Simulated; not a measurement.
# GaGeO: a trial structure relaxed, part 2 of 3

The task: take a trial cell of GaGeO to zero force and stress.

DFT PBE, scalar-relativistic, plane waves, PAW. Earlier steps stand in the parts before.

### 4 Final relaxation

The end of the coarse run is made exact in the group found at a tolerance of 0.06 Å and reduced to its primitive cell.

input.yaml reads:

```yaml
crystal:
  lattice:
    - [4.2424596815, 0.0, 0.0]
    - [-2.1212298407, 3.6740778587, 0.0]
    - [0.0, 0.0, 2.9873730714]
  atoms:
    - { symbol: Ga, position: [0.3333333333, 0.6666666667, 0.0] }
    - { symbol: Ge, position: [0.6666666667, 0.3333333333, 0.0] }
    - { symbol: O, position: [0.0, 0.0, 0.5] }
basis:
  ecutwfc: 420
kpoints:
  mp_grid: { grid: [12, 12, 16] }
hamiltonian:
  xc: pbe
scf:
  occupations: { method: gaussian, width: 0.1 }
output:
  forces: true
  stress: true
  eigenvalues: true
  write_density: true
  write_potential: true
  elf: true
  volumetric_format: npy
relax:
  adjacent_minimum: "off"
  f_tol: 0.01
  max_steps: 80
  cell: { stress_tol: 0.05 }
```

On the command line:

```sh
$ dft run input.yaml --threads 1 --pin off --max-ram 2560MiB --backend cpu --events-out ev --progress --plain --runs-dir out
```

Log:

```text
Warning: RAYON_NUM_THREADS=1 ignored (pool sized by the plan → 1); use --threads N
Engine: dft, x86_64-unknown-linux-gnu
Pseudopotentials: kind: paw
Pseudopotential: Ga, paw, valence charge 13, recommended cutoff 420 eV (normal), Ga.paw
Pseudopotential: Ge, paw, valence charge 14, recommended cutoff 420 eV (normal), Ge.paw
Pseudopotential: O, paw, valence charge 6, recommended cutoff 420 eV (normal), O.paw
Functional definition: PBE
  parameter kappa = 0.804
  parameter beta = 0.06672455060314922
  exchange = pbe_x(kappa = kappa, mu = beta*pi^2/3)
  correlation = pbe_c(beta = beta)
Crystal: 3 atoms, lattice volume = 46.565 Å³
Basis set: ecut = 420 eV, 915 PW (Γ), exchange–correlation on 60×60×40 points (8 copies of the dense FFT grid, shifted against one another)
Bands: 21, of which v1, the nominal top of the filled ones, is band 17 counted from 1 (16 counted from 0)
Symmetry: 12 space group operations
Space group: P-6m2 (ITA 187), of the structure as read, at distance tolerance 3.6e-5 Å
k-points: 171 of 2304 (time reversal used)
Non-local potential: Ga, projectors of the file, l = 0: 2, l = 1: 2, l = 2: 3, l = 3: 1
Non-local potential: Ge, projectors of the file, l = 0: 2, l = 1: 2, l = 2: 3, l = 3: 1
Non-local potential: O, projectors of the file, l = 0: 2, l = 1: 2, l = 2: 1
PAW form: soft (Blöchl's): semilocal exchange-correlation on the pseudo side does not see the compensation charge
PAW one-centre angular grid: Ga, 590 points (default); XC on 64 Gauss nodes
PAW one-centre angular grid: Ge, 590 points (default); XC on 64 Gauss nodes
PAW one-centre angular grid: O, 110 points (default); XC on 64 Gauss nodes
Initial density: superposition of atomic densities (neutral atoms: chi_scale 0, normalization atom), corrected by the library's trained network
Initial wavefunctions: pseudopotential atomic-orbital guess
Functional: x = pbe(κ = 0.804, μ = 0.2195149727645171), c = pbe(β = 0.06672455060314922)
SCF iter   1: F=—  HF=-8641.893060 eV  |F-HF|=—  |Δ(HF+E_count)|=         —  Δρ=5.68e-3  dr2=7.72e-3  ethr=1.77e-3  ⟨swp⟩=5.2  Hψ=15292  notcnv=0
preconditioner: auto → none  [metal: Δε(μ)=0.013 eV  Ē_g=18.436 eV  σ=0.100 eV  W_gap=0.08  n_scr=8 (ndim 8)  ℏωp=31.3 eV  f_vac=0.000  D(μ)=2.38/eV (n_scr^D=26)  sad-step TF]
SCF iter   2: F=—  HF=-8641.891510 eV  |F-HF|=—  |Δ(HF+E_count)|=   1.55e-3  Δρ=3.01e-3  dr2=2.74e-3  ethr=2.34e-5  ⟨swp⟩=1.5  Hψ=5554  notcnv=0
SCF iter   3: F=—  HF=-8641.891505 eV  |F-HF|=—  |Δ(HF+E_count)|=   4.97e-6  Δρ=1.03e-3  dr2=2.93e-4  ethr=8.32e-6  ⟨swp⟩=2.0  Hψ=6197  notcnv=0
SCF iter   4: F=—  HF=-8641.891177 eV  |F-HF|=—  |Δ(HF+E_count)|=   3.28e-4  Δρ=2.92e-4  dr2=1.37e-5  ethr=8.88e-7  ⟨swp⟩=2.0  Hψ=6080  notcnv=0
SCF iter   5: F=—  HF=-8641.891182 eV  |F-HF|=—  |Δ(HF+E_count)|=   5.62e-6  Δρ=9.87e-5  dr2=2.96e-6  ethr=4.16e-8  ⟨swp⟩=2.0  Hψ=6344  notcnv=0
SCF iter   6: F=—  HF=-8641.891179 eV  |F-HF|=—  |Δ(HF+E_count)|=   3.55e-6  Δρ=3.93e-5  dr2=3.68e-7  ethr=8.98e-9  ⟨swp⟩=2.0  Hψ=6345  notcnv=0
SCF iter   7: F=-8641.891178 eV  HF=-8641.891178 eV  |F-HF|=4.63e-9  |Δ(HF+E_count)|=   2.57e-7  Δρ=5.18e-6  dr2=4.98e-9  ethr=3.03e-10  ⟨swp⟩=8.7  Hψ=27732  notcnv=0
SCF 1 converged in 7 iterations: F = -8641.891178 eV  dr2 = 4.98e-9
  Residual-converged pass: ⟨swp⟩=1.0  Hψ=4283  notcnv=0  max |occ|·‖R‖ = 7.1e-9 eV (tolerance 1.0e-8 eV)  dr2=4.98e-9  dr2_onsite=7.49e-9  max |Δocc| = 8.2e-11
relax step   1: F+E_penalty+E_count = -8641.89117835 eV  Δ(F+E_penalty+E_count) = +0.000e0 eV  max|allowed force component| = 8.018e-17 eV/Å  Δτ_max = 0.0000 Å  P = -0.131 GPa  Ω = 46.565 Å³  (7 SCF iters, dr2 threshold 1.00e-7 eV, accepted)
Crystal: 3 atoms, lattice volume = 46.712 Å³
Basis set: ecut = 420 eV, 917 PW (Γ), exchange–correlation on 60×60×40 points (8 copies of the dense FFT grid, shifted against one another)
Initial density: handed on by an earlier stage of this run
Initial wavefunctions: those handed on with the density
iter 1 solved again at ethr=1.19e-6 eV; its pass at ethr=3.10e-3 eV (dr2=3.92e-4 eV) is discarded
SCF iter   1: F=—  HF=-8641.891955 eV  |F-HF|=—  |Δ(HF+E_count)|=         —  Δρ=8.77e-4  dr2=4.62e-4  ethr=1.19e-6  ⟨swp⟩=2.0  Hψ=18927  notcnv=0
preconditioner: auto → none  [metal: Δε(μ)=0.008 eV  Ē_g=18.421 eV  σ=0.100 eV  W_gap=0.04  n_scr=8 (ndim 8)  ℏωp=31.2 eV  f_vac=0.000  D(μ)=2.51/eV (n_scr^D=26)]
SCF iter   2: F=—  HF=-8641.891828 eV  |F-HF|=—  |Δ(HF+E_count)|=   1.27e-4  Δρ=2.59e-4  dr2=3.44e-5  ethr=1.19e-6  ⟨swp⟩=2.0  Hψ=3999  notcnv=0
SCF iter   3: F=—  HF=-8641.891834 eV  |F-HF|=—  |Δ(HF+E_count)|=   6.26e-6  Δρ=3.64e-5  dr2=3.93e-7  ethr=1.04e-7  ⟨swp⟩=2.0  Hψ=4034  notcnv=0
iter 4 did not close the SCF: its close was put off for the readings that it lacked (scf_convergence_deferred on its scf_iter line)
SCF iter   4: F=-8641.891834 eV  HF=-8641.891834 eV  |F-HF|=3.14e-8  |Δ(HF+E_count)|=   1.75e-7  Δρ=1.01e-5  dr2=2.93e-8  ethr=1.19e-9  ⟨swp⟩=2.0  Hψ=6380  notcnv=0
iter 5 did not close the SCF: its close was put off for the readings that it lacked (scf_convergence_deferred on its scf_iter line)
SCF iter   5: F=-8641.891834 eV  HF=-8641.891834 eV  |F-HF|=2.71e-10  |Δ(HF+E_count)|=   6.01e-9  Δρ=3.68e-6  dr2=3.25e-9  ethr=8.87e-11  ⟨swp⟩=2.0  Hψ=6316  notcnv=0
SCF iter   6: F=-8641.891834 eV  HF=-8641.891834 eV  |F-HF|=2.40e-10  |Δ(HF+E_count)|=   1.70e-9  Δρ=6.47e-7  dr2=1.25e-10  ethr=9.86e-12  ⟨swp⟩=4.3  Hψ=18371  notcnv=0
SCF 2 converged in 6 iterations: F = -8641.891834 eV  dr2 = 1.25e-10
relax step   2: F+E_penalty+E_count = -8641.89183397 eV  Δ(F+E_penalty+E_count) = -6.556e-4 eV  max|allowed force component| = 1.527e-16 eV/Å  Δτ_max = 0.0000 Å  P = -0.150 GPa  Ω = 46.712 Å³  energy of the carried Pulay correction = -3.254e-4 eV  (6 SCF iters, dr2 threshold 3.00e-7 eV, accepted)
Crystal: 3 atoms, lattice volume = 46.651 Å³
Basis set: ecut = 420 eV, 905 PW (Γ), exchange–correlation on 60×60×40 points (8 copies of the dense FFT grid, shifted against one another)
iter 1 solved again at ethr=9.67e-7 eV; its pass at ethr=3.10e-3 eV (dr2=3.19e-4 eV) is discarded
SCF iter   1: F=—  HF=-8641.892234 eV  |F-HF|=—  |Δ(HF+E_count)|=         —  Δρ=7.63e-4  dr2=3.54e-4  ethr=9.67e-7  ⟨swp⟩=2.0  Hψ=18681  notcnv=0
preconditioner: auto → none  [metal: Δε(μ)=0.019 eV  Ē_g=18.435 eV  σ=0.100 eV  W_gap=0.10  n_scr=8 (ndim 8)  ℏωp=31.2 eV  f_vac=0.000  D(μ)=2.52/eV (n_scr^D=26)]
SCF iter   2: F=—  HF=-8641.892143 eV  |F-HF|=—  |Δ(HF+E_count)|=   9.06e-5  Δρ=2.58e-4  dr2=3.80e-5  ethr=9.67e-7  ⟨swp⟩=1.9  Hψ=3897  notcnv=0
SCF iter   3: F=—  HF=-8641.892156 eV  |F-HF|=—  |Δ(HF+E_count)|=   1.28e-5  Δρ=4.76e-5  dr2=1.25e-6  ethr=1.15e-7  ⟨swp⟩=1.6  Hψ=3851  notcnv=0
iter 4 did not close the SCF: its close was put off for the readings that it lacked (scf_convergence_deferred on its scf_iter line)
SCF iter   4: F=-8641.892156 eV  HF=-8641.892156 eV  |F-HF|=1.59e-7  |Δ(HF+E_count)|=   9.23e-8  Δρ=1.75e-5  dr2=7.42e-8  ethr=3.79e-9  ⟨swp⟩=2.0  Hψ=6206  notcnv=0
iter 5 did not close the SCF: its close was put off for the readings that it lacked (scf_convergence_deferred on its scf_iter line)
SCF iter   5: F=-8641.892156 eV  HF=-8641.892156 eV  |F-HF|=6.77e-9  |Δ(HF+E_count)|=   5.39e-8  Δρ=4.90e-6  dr2=5.59e-9  ethr=2.25e-10  ⟨swp⟩=2.0  Hψ=6319  notcnv=0
SCF iter   6: F=-8641.892156 eV  HF=-8641.892156 eV  |F-HF|=3.17e-10  |Δ(HF+E_count)|=   9.01e-9  Δρ=1.46e-6  dr2=5.52e-10  ethr=1.69e-11  ⟨swp⟩=4.9  Hψ=19790  notcnv=0
SCF 3 converged in 6 iterations: F = -8641.892156 eV  dr2 = 5.52e-10
relax step   3: F+E_penalty+E_count = -8641.89215609 eV  Δ(F+E_penalty+E_count) = -3.221e-4 eV  max|allowed force component| = 2.190e-16 eV/Å  Δτ_max = 0.0000 Å  P = +0.137 GPa  Ω = 46.651 Å³  energy of the carried Pulay correction = -2.421e-4 eV  (6 SCF iters, dr2 threshold 2.29e-7 eV, accepted)
Crystal: 3 atoms, lattice volume = 46.749 Å³
iter 1 solved again at ethr=1.49e-7 eV; its pass at ethr=3.10e-3 eV (dr2=4.92e-5 eV) is discarded
SCF iter   1: F=—  HF=-8641.891984 eV  |F-HF|=—  |Δ(HF+E_count)|=         —  Δρ=2.55e-4  dr2=5.17e-5  ethr=1.49e-7  ⟨swp⟩=2.3  Hψ=17607  notcnv=0
preconditioner: auto → none  [metal: Δε(μ)=0.012 eV  Ē_g=18.423 eV  σ=0.100 eV  W_gap=0.07  n_scr=8 (ndim 8)  ℏωp=31.2 eV  f_vac=0.000  D(μ)=2.52/eV (n_scr^D=26)]
SCF iter   2: F=—  HF=-8641.892001 eV  |F-HF|=—  |Δ(HF+E_count)|=   1.68e-5  Δρ=1.08e-4  dr2=9.48e-6  ethr=1.49e-7  ⟨swp⟩=1.0  Hψ=3591  notcnv=0
SCF iter   3: F=—  HF=-8641.891999 eV  |F-HF|=—  |Δ(HF+E_count)|=   1.21e-6  Δρ=1.27e-5  dr2=5.20e-8  ethr=2.87e-8  ⟨swp⟩=1.1  Hψ=3601  notcnv=0
iter 4 did not close the SCF: its close was put off for the readings that it lacked (scf_convergence_deferred on its scf_iter line)
SCF iter   4: F=-8641.891999 eV  HF=-8641.891999 eV  |F-HF|=8.87e-9  |Δ(HF+E_count)|=   1.73e-8  Δρ=6.24e-6  dr2=5.80e-9  ethr=1.58e-10  ⟨swp⟩=2.0  Hψ=6440  notcnv=0
iter 5 did not close the SCF: its close was put off for the readings that it lacked (scf_convergence_deferred on its scf_iter line)
SCF iter   5: F=-8641.891999 eV  HF=-8641.891999 eV  |F-HF|=3.06e-10  |Δ(HF+E_count)|=   1.13e-8  Δρ=1.24e-6  dr2=3.39e-10  ethr=1.76e-11  ⟨swp⟩=2.0  Hψ=5572  notcnv=0
SCF iter   6: F=-8641.891999 eV  HF=-8641.891999 eV  |F-HF|=7.28e-12  |Δ(HF+E_count)|=  6.06e-10  Δρ=3.44e-7  dr2=2.85e-11  ethr=1.03e-12  ⟨swp⟩=4.0  Hψ=18560  notcnv=0
SCF 4 converged in 6 iterations: F = -8641.891999 eV  dr2 = 2.85e-11
relax step   4: F+E_penalty+E_count = -8641.89199947 eV  Δ(F+E_penalty+E_count) = +1.566e-4 eV  max|allowed force component| = 6.785e-17 eV/Å  Δτ_max = 0.0000 Å  P = -0.022 GPa  Ω = 46.749 Å³  energy of the carried Pulay correction = -4.320e-4 eV  (6 SCF iters, accepted)
Basis set: ecut = 420 eV, 905 PW (Γ), exchange–correlation on 60×60×48 points (8 copies of the dense FFT grid, shifted against one another)
Initial wavefunctions: pseudopotential atomic-orbital guess (no wavefunctions were taken with the density)
iter 1 solved again at ethr=1.43e-7 eV; its pass at ethr=3.10e-3 eV (dr2=4.73e-5 eV) is discarded
SCF iter   1: F=—  HF=-8641.892399 eV  |F-HF|=—  |Δ(HF+E_count)|=         —  Δρ=2.13e-4  dr2=6.61e-7  ethr=1.43e-7  ⟨swp⟩=2.9  Hψ=23545  notcnv=0
preconditioner: auto → none  [metal: Δε(μ)=0.013 eV  Ē_g=18.424 eV  σ=0.100 eV  W_gap=0.07  n_scr=8 (ndim 8)  ℏωp=31.2 eV  f_vac=0.000  D(μ)=2.52/eV (n_scr^D=26)]
SCF iter   2: F=—  HF=-8641.892515 eV  |F-HF|=—  |Δ(HF+E_count)|=   1.16e-4  Δρ=1.05e-4  dr2=1.41e-7  ethr=2.00e-9  ⟨swp⟩=2.7  Hψ=5516  notcnv=0
SCF iter   3: F=—  HF=-8641.892548 eV  |F-HF|=—  |Δ(HF+E_count)|=   3.23e-5  Δρ=8.94e-6  dr2=2.69e-9  ethr=4.27e-10  ⟨swp⟩=2.0  Hψ=5551  notcnv=0
SCF iter   4: F=—  HF=-8641.892548 eV  |F-HF|=—  |Δ(HF+E_count)|=   2.07e-7  Δρ=1.57e-6  dr2=5.20e-10  ethr=8.14e-12  ⟨swp⟩=2.0  Hψ=6438  notcnv=0
iter 5 did not close the SCF: its close was put off for the readings that it lacked (scf_convergence_deferred on its scf_iter line)
SCF iter   5: F=-8641.892548 eV  HF=-8641.892548 eV  |F-HF|=8.37e-11  |Δ(HF+E_count)|=   1.78e-9  Δρ=3.09e-7  dr2=1.64e-11  ethr=1.58e-12  ⟨swp⟩=2.1  Hψ=5497  notcnv=0
SCF iter   6: F=-8641.892548 eV  HF=-8641.892548 eV  |F-HF|=2.00e-11  |Δ(HF+E_count)|=  8.19e-11  Δρ=1.21e-7  dr2=2.08e-12  ethr=1.00e-12  ⟨swp⟩=4.0  Hψ=16221  notcnv=0
SCF 5 converged in 6 iterations: F = -8641.892548 eV  dr2 = 2.08e-12
relax step   5: F+E_penalty+E_count = -8641.89254792 eV  Δ(F+E_penalty+E_count) = -5.484e-4 eV  max|allowed force component| = 5.860e-17 eV/Å  Δτ_max = 0.0000 Å  P = -0.005 GPa  Ω = 46.749 Å³  stress off target by 3.40e-2 GPa  SCF on the basis re-selected at this cell (its energy is not comparable with the rows above)  (6 SCF iters)
basis re-selected at this cell: Δ(F+E_penalty+E_count) = -5.484e-4 eV, ΔP = +0.017 GPa vs the last step (what re-selecting the basis moved, of the pressure what is left beyond the Pulay correction that the steps carried, after the strain that the cell walked since its last selection, with what the two solves' SCF thresholds leave and, on support functions, any second-order correction that the steps lacked; it is no measure of the basis error at this ecutwfc). The dense FFT grid was sized anew with the basis: this SCF ran on 30×30×24 points, the steps before it on 30×30×20, so part of this shift can come from that change (see relax.cell in the input reference). This SCF's stress stands 3.40e-2 GPa from its target on what of the cell is left free (relax.cell.stress_tol is 5.00e-2 GPa) and its largest allowed force component is 5.86e-17 eV/Å (relax.f_tol is 1.00e-2 eV/Å): within both
SCF converged after 6 iterations
Free energy (F): -8641.892548 eV
Harris-Foulkes:  -8641.892548 eV  (|F-HF|=2.00e-11)
Internal energy: -8641.879948 eV  (E = F + TS)
E sigma→0 (E₀):  -8641.886248 eV
Entropy (-TS):   -0.012600 eV (-4.200 meV/atom)
Fermi energy:    8.673617 eV
--- Per-component energies (eV) ---
  E_band       = -185.291373
  E_kinetic    = 393.976385
  E_local      = -4313.357228  (includes V_loc(G=0)·N_el)
  E_nonlocal   = 885.728972
  E_hartree    = 1903.910184
  E_xc         = -217.134642
  E_vxc        = -214.524772  (∫ρ·V_xc dr)
  E_paw        = -4157.873904  (= ΣΔE_a)
  E_vpaw       = -744.937611  (= ΣTr[D̂ρ^β])
  E_aug_tail   = 0.002520  (compensation charges beyond the density's cutoff)
  E_ewald      = -3137.132234
  E_smearing   = -0.012600  (= −TS)
  E_closure    = 0.000000  (closes the sum)
  Σ components = -8641.892548   (vs F -8641.892548, Δ=0.00e0)
--- Forces (eV/Å), atoms counted from 1 ---
  atom   1  Ga    -0.00000000     0.00000000     0.00000000
  atom   2  Ge     0.00000000    -0.00000000    -0.00000000
  atom   3  O     -0.00000000     0.00000000    -0.00000000
  max |Σ_I F_I| component: 7.40e-17 eV/Å
--- Stress (GPa, compression-positive) ---
       -0.024130      -0.000000      -0.000000
        0.000000      -0.024130       0.000000
       -0.000000       0.000000       0.033996
  P = ⅓ Tr σ = -0.0048 GPa (-0.048 kbar)
--- Band table (eV; the first three rows and the last of 171) ---
  k-point 0: bands = ["-16.1829", "-16.0959", "-16.0959", "-16.0947", "-16.0947", "-8.1835", "-6.3383", "-6.2183", "-6.2183", "-6.1311", "-6.1311", "-1.4801", "6.0333", "6.0333", "7.3960", "7.6665", "7.6898", "7.6898", "13.8915", "15.3890", "15.3890"]
  k-point 1: bands = ["-16.1800", "-16.0958", "-16.0958", "-16.0956", "-16.0956", "-8.1639", "-6.3320", "-6.2177", "-6.2177", "-6.1342", "-6.1342", "-1.4494", "6.0607", "6.0607", "7.4241", "7.6057", "7.7400", "7.7400", "13.2126", "15.3558", "15.3558"]
  k-point 2: bands = ["-16.1716", "-16.0986", "-16.0986", "-16.0954", "-16.0954", "-8.1073", "-6.3141", "-6.2158", "-6.2158", "-6.1429", "-6.1429", "-1.3588", "6.1406", "6.1406", "7.2799", "7.6704", "7.8877", "7.8877", "11.9680", "15.2582", "15.2582"]
  k-point 170: bands = ["-16.1240", "-16.1224", "-16.1024", "-16.0935", "-16.0929", "-7.5649", "-6.2273", "-6.2143", "-6.1674", "-6.1488", "-6.1396", "1.7030", "3.8197", "4.4857", "4.8552", "5.3767", "9.2811", "9.9402", "10.2702", "15.7549", "15.8146"]
--- Relaxed structure (4 steps of the walk, 4 accepted, 1 SCFs on fresh bases) ---
  F+E_penalty+E_count = -8641.89254792 eV   max|allowed force component| = 5.860e-17 eV/Å   (the final SCF, on the basis selected at the relaxed cell)
  cell:  # Å, volume = 46.7493 Å³
    - [4.227166175354631, -2.87635422648475e-11, -5.997806965123605e-19]
    - [-2.1135830876524055, 3.660833293889797, 2.9989034825263974e-19]
    - [-4.22341951609436e-19, -4.7976955871313674e-33, 3.0209668649502976]
  atoms:
    - { symbol: Ga, position: [0.3333333333333333, 0.6666666666666666, 5.595991968741579e-34] }
    - { symbol: Ge, position: [0.6666666666666667, 0.33333333333333326, -1.3240768367662246e-34] }
    - { symbol: O, position: [3.430562713439764e-34, 8.736568369469876e-35, 0.5] }
```

Run time: 43 s. Hardware: 1 thread of Intel Xeon 6975P-C (Granite Rapids), shared host; peak memory 0.54 GiB.

The steps of the relaxation:

| step | energy from step 1 (eV/cell) | largest force component (eV/Å) | pressure (GPa) | volume (Å³) |
| --- | --- | --- | --- | --- |
| 1 | 0.0000 | 0.0000 | -0.13 | 46.56 |
| 2 | -0.0007 | 0.0000 | -0.15 | 46.71 |
| 3 | -0.0010 | 0.0000 | 0.14 | 46.65 |
| 4 | -0.0008 | 0.0000 | -0.02 | 46.75 |
| 5 | -0.0014 | 0.0000 | 0.00 | 46.75 |

Step 1 is the start. Step 5 repeats the geometry before it on a plane-wave basis chosen anew for that cell, so its energy need not be comparable with the rows above.

|  | before | after | change |
| --- | --- | --- | --- |
| a (Å) | 4.242 | 4.227 | -0.4 % |
| b (Å) | 4.242 | 4.227 | -0.4 % |
| c (Å) | 2.987 | 3.021 | +1.1 % |
| volume (Å³/atom) | 15.52 | 15.58 | +0.4 % |
| shortest distance (Å) | 2.449 | 2.441 | -0.4 % |
| space group (0.01 Å) | P-6m2 | P-6m2 | same |

The run keeps the 12 symmetry operations of the start, so it could not have lowered the symmetry.

Density in a lattice plane of the grid's cell (edges 4.23 and 4.23 Å, at 0.000 of the third edge), which holds Ga and Ge.

Values in e/Å³, 12 rows by 12 columns:
```
 0.07  0.07  0.09  0.17  0.33  0.53  0.52  0.34  0.17  0.09  0.07  0.07
 0.07  0.09  0.17  0.44  1.25  2.14  1.09  0.40  0.17  0.09  0.07  0.07
 0.11  0.17  0.44  2.76 15.01 13.42  1.77  0.42  0.18  0.11  0.10  0.09
 0.21  0.33  1.25 15.01 43.72 14.56  1.07  0.34  0.21  0.19  0.19  0.19
 0.35  0.53  2.14 13.42 14.56  2.26  0.53  0.37  0.36  0.46  0.44  0.37
 0.42  0.52  1.09  1.77  1.07  0.53  0.43  0.58  1.16  1.93  1.20  0.56
 0.36  0.34  0.40  0.42  0.34  0.37  0.58  2.43 15.20 13.99  2.30  0.57
 0.20  0.17  0.17  0.18  0.21  0.36  1.16 15.20 47.02 15.76  1.36  0.36
 0.11  0.09  0.09  0.11  0.19  0.46  1.93 13.99 15.76  2.92  0.47  0.19
 0.07  0.07  0.07  0.10  0.19  0.44  1.20  2.30  1.36  0.47  0.19  0.10
 0.07  0.07  0.07  0.09  0.19  0.37  0.56  0.57  0.36  0.19  0.10  0.07
 0.07  0.07  0.07  0.11  0.21  0.35  0.42  0.36  0.20  0.11  0.07  0.07
```
Columns run along the first of these edges and rows up along the second, over one cell in 12 and 12 even steps from the bottom left corner. Atoms in the plane (fractional): Ga at (0.33, 0.67), Ge at (0.67, 0.33).

ELF in the same plane.

Values, 12 rows by 12 columns:
```
0.04 0.04 0.10 0.25 0.34 0.37 0.37 0.35 0.26 0.10 0.04 0.03
0.05 0.10 0.21 0.28 0.23 0.19 0.25 0.28 0.22 0.10 0.05 0.04
0.16 0.25 0.28 0.18 0.06 0.05 0.18 0.28 0.26 0.16 0.11 0.11
0.42 0.34 0.23 0.06 0.31 0.03 0.24 0.35 0.42 0.33 0.29 0.33
0.59 0.37 0.19 0.05 0.03 0.19 0.38 0.57 0.48 0.40 0.40 0.48
0.61 0.37 0.25 0.18 0.24 0.38 0.62 0.52 0.35 0.26 0.36 0.51
0.59 0.35 0.28 0.28 0.35 0.57 0.52 0.27 0.04 0.05 0.28 0.51
0.42 0.26 0.22 0.26 0.42 0.48 0.35 0.04 0.16 0.06 0.34 0.47
0.16 0.10 0.10 0.16 0.33 0.40 0.26 0.05 0.06 0.25 0.39 0.33
0.05 0.04 0.05 0.11 0.29 0.40 0.36 0.28 0.34 0.39 0.28 0.11
0.04 0.03 0.04 0.11 0.33 0.48 0.51 0.51 0.47 0.33 0.11 0.04
0.03 0.04 0.05 0.16 0.42 0.59 0.61 0.59 0.42 0.16 0.05 0.04
```
Columns run along the first of these edges and rows up along the second, over one cell in 12 and 12 even steps from the bottom left corner. Atoms in the plane (fractional): Ga at (0.33, 0.67), Ge at (0.67, 0.33).

Both are smooth fields of the valence electrons: close to the nuclei they are not physical.

Outside the cores ELF peaks at 0.85 in the shell around O, 0.6 Å from O; 0.62 on the Ga–Ge line, 1.2 Å from Ga.

(Part 2 of 3 ends here.)
